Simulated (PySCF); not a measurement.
# triplet SeO2 at 6 levels

We compute a comparison of 6 runs (U-r2SCAN/def2-TZVPP, UB2PLYP/def2-TZVPP, UB3LYP/def2-TZVPP, UBHLYP/def2-TZVPP, UM06-L/def2-TZVPP, USCS-MP2/def2-TZVPP) of triplet SeO2. Input form: a Python script.

The results are computed with PySCF 2.14.0.

3 further runs of the same task are left out: 3 set aside as unsound or not needed.

### 1 The structure to begin with

The species is SeO2 (3 atoms), meant as a triplet with charge 0. SMILES of the parent species: `O=[Se]=O`. Geometry: a GFN2-xTB relaxation, a rough one for these elements and not checked as a minimum. That shape belongs to the parent species and isn't relaxed for this state.

Bond lengths: O1–Se2 1.567 Å, Se2–O3 1.568 Å. Angles: O1–Se2–O3 109.3°.

### 2 A single-point energy at U-r2SCAN/def2-TZVPP (run 1)

job.py reads:

```python
from pyscf import gto, dft

mol = gto.M(
    atom='''
O        0.451050      -1.230020       0.101400
Se      -0.535420      -0.070350      -0.271180
O        0.084370       1.300380       0.169780
''',
    basis='def2-tzvpp',
    spin=2,
    charge=0,
    max_memory=1860,
    verbose=3,
)

ks = dft.UKS(mol)
ks.xc = 'r2scan'
ks.grids.level = 5
ks.conv_tol = 1e-10
ks.kernel()
if not ks.converged:
    ks = ks.newton().run(ks.mo_coeff, ks.mo_occ)

energy = ks.e_tot
print('E(%s) = %.9f' % ('R2SCAN', energy))
```

On the command line:

```
$ OMP_NUM_THREADS=1 python job.py
```

Log:

```text
WARN: HOMO -0.185028734408853 >= LUMO -0.361233043696892

WARN: HOMO -0.110207048703483 >= LUMO -0.126304695893651

WARN: HOMO -0.196433369831993 >= LUMO -0.275018645826991

WARN: HOMO -0.200509563029733 >= LUMO -0.267138691513332

WARN: HOMO -0.200684383302146 >= LUMO -0.268463426258465

WARN: HOMO -0.199399042499749 >= LUMO -0.265970927678538

WARN: HOMO -0.198886285659967 >= LUMO -0.264761429466864

WARN: HOMO -0.200015656320971 >= LUMO -0.265368687621598

WARN: HOMO -0.199839897271822 >= LUMO -0.265009182493778

WARN: HOMO -0.199848819811194 >= LUMO -0.264982373554117

WARN: HOMO -0.199864507736145 >= LUMO -0.264994500531099

WARN: HOMO -0.199860863524087 >= LUMO -0.26499053980906

WARN: HOMO -0.199860967593231 >= LUMO -0.264990634542079

WARN: HOMO -0.199861125782611 >= LUMO -0.264990882959462

WARN: HOMO -0.199860954676822 >= LUMO -0.264990881227337

WARN: HOMO -0.199861072613082 >= LUMO -0.264990717890391

WARN: HOMO -0.199861022443976 >= LUMO -0.264991052709478

converged SCF energy = -2551.82984806091  <S^2> = 2.0180308  2S+1 = 3.0119966
E(R2SCAN) = -2551.829848061
```

Wall time 66 s (1 thread of Arm Neoverse V2, shared host); peak memory 0.63 GiB.

### 3 A single-point energy at UB2PLYP/def2-TZVPP (run 2)

run.py reads:

```python
from pyscf import gto, dft, mp

molecule = gto.M(
    atom=[
    ('O', (0.451050, -1.230020, 0.101400)),
    ('Se', (-0.535420, -0.070350, -0.271180)),
    ('O', (0.084370, 1.300380, 0.169780)),
],
    max_memory=1860,
    spin=2,
    verbose=3,
    basis='def2-tzvpp',
)

mf = dft.UKS(molecule, xc='0.53*HF + 0.47*B88, 0.73*LYP')
mf.conv_tol = 1e-10
mf.grids.level = 5
mf.kernel()
if not mf.converged:
    mf = mf.newton().run(mf.mo_coeff, mf.mo_occ)

pt = mp.MP2(mf, frozen=11).run()
etot = mf.e_tot + 0.27 * pt.e_corr
print('PT2 part  %.8f' % (0.27 * pt.e_corr))
print('E = %.10f Eh' % etot)
```

On the command line:

```
$ OMP_NUM_THREADS=1 python run.py
```

Log:

```text
WARN: HOMO -0.16423633614324 >= LUMO -0.365812692233249

converged SCF energy = -2551.19361651177  <S^2> = 2.051899  2S+1 = 3.0344021
E(UMP2) = -2552.08185295992  E_corr = -0.888236448148586
E(SCS-UMP2) = -2552.02733388761  E_corr = -0.83371737584303
PT2 part  -0.23982384
E = -2551.4334403528 Eh
```

Wall time 38 s (1 thread of Arm Neoverse V2, shared host); peak memory 0.59 GiB.

Run 3 isn't shown in full; the table further down has it.

### 4 The energy at UBHLYP/def2-TZVPP (run 4)

job.py reads:

```python
from pyscf import gto, dft

mol = gto.Mole()
mol.atom = '''
O    0.451050  -1.230020   0.101400
Se  -0.535420  -0.070350  -0.271180
O    0.084370   1.300380   0.169780
'''
mol.spin = 2
mol.max_memory = 1860
mol.charge = 0
mol.verbose = 3
mol.basis = 'def2-tzvpp'
mol.build()

mf = dft.UKS(mol, xc='bhandhlyp')
mf.conv_tol = 1e-10
mf.grids.level = 5
mf.kernel()
if not mf.converged:
    mf = mf.newton().run(mf.mo_coeff, mf.mo_occ)

e_tot = mf.e_tot
print('E = %.10f Eh' % e_tot)
```

On the command line:

```
$ OMP_NUM_THREADS=1 python job.py
```

Log:

```text
WARN: HOMO -0.174207333965967 >= LUMO -0.374826646873281

converged SCF energy = -2551.80497640768  <S^2> = 2.0459373  2S+1 = 3.0304702
E = -2551.8049764077 Eh
```

Wall time 35 s (1 thread of Arm Neoverse V2, shared host); peak memory 0.59 GiB.

Run 5 isn't shown in full; the table further down has it.

### 5 The energy at USCS-MP2/def2-TZVPP (run 6)

job.py reads:

```python
from pyscf import gto, scf, mp

mol = gto.M(
    atom=[
    ('O', (0.451050, -1.230020, 0.101400)),
    ('Se', (-0.535420, -0.070350, -0.271180)),
    ('O', (0.084370, 1.300380, 0.169780)),
],
    spin=2,
    max_memory=1860,
    verbose=3,
    basis='def2-tzvpp',
)

myscf = scf.UHF(mol)
myscf.conv_tol = 1e-10
myscf.kernel()
if not myscf.converged:
    myscf = myscf.newton().run(myscf.mo_coeff, myscf.mo_occ)

pt = mp.MP2(myscf, frozen=11).run()
e_tot = myscf.e_tot + 1.2 * pt.e_corr_os + pt.e_corr_ss / 3
print('Final energy', e_tot)
```

On the command line:

```
$ OMP_NUM_THREADS=1 python job.py
```

Log:

```text
WARN: HOMO -0.138346317775429 >= LUMO -0.365878700279012

converged SCF energy = -2549.46511085213  <S^2> = 2.1332022  2S+1 = 3.0875247
E(UMP2) = -2550.17231468813  E_corr = -0.707203836000403
E(SCS-UMP2) = -2550.13374506183  E_corr = -0.668634209697681
Final energy -2550.133745061832
```

Wall time 6.9 s (1 thread of Arm Neoverse V2, shared host); peak memory 0.34 GiB.

### 6 Overview of the runs

```tsv
run	level	frozen core orbitals	integration grid	energy (Eh)	dipole moment (D) of the reference	HOMO energy (eV)	⟨S²⟩	wall time
1	U-r2SCAN/def2-TZVPP	–	5	-2551.829848	1.95	-5.44	2.018	66 s
2	UB2PLYP/def2-TZVPP	11	5	-2551.433440	2.23	-7.94	2.052	38 s
3	UB3LYP/def2-TZVPP	–	5	-2551.935020	2.09	-6.27	2.018	35 s
4	UBHLYP/def2-TZVPP	–	5	-2551.804976	2.24	-7.94	2.046	35 s
5	UM06-L/def2-TZVPP	–	5	-2551.816871	1.97	-5.18	2.014	56 s
6	USCS-MP2/def2-TZVPP	11	–	-2550.133745	2.28	-10.35	2.133	6.9 s
```

### 7 What came out

```
                                                         quantity           value
                                              run 6: total energy  -2550.13375 Eh
                      run 6: dipole moment (Hartree–Fock density)          2.28 D
run 6: HOMO energy (Hartree–Fock orbitals) (highest over α and β)       -10.35 eV
 run 6: LUMO energy (Hartree–Fock orbitals) (lowest over α and β)        -1.67 eV
              run 6: correlation energy (11 core orbitals frozen)      -668.6 mEh
                         run 6: ⟨S²⟩ of the reference determinant           2.133
```

What this shows: Over runs 1, 2, 3, 4, 5 the dipole moment (its size) runs from 1.95 D (U-r2SCAN/def2-TZVPP) to 2.24 D (UBHLYP/def2-TZVPP). Totals of different functionals can't be ranked against each other. Spin contamination of the reference: run 6 ⟨S²⟩ = 2.13. All runs together took 3.9 min, the longest 66 s.
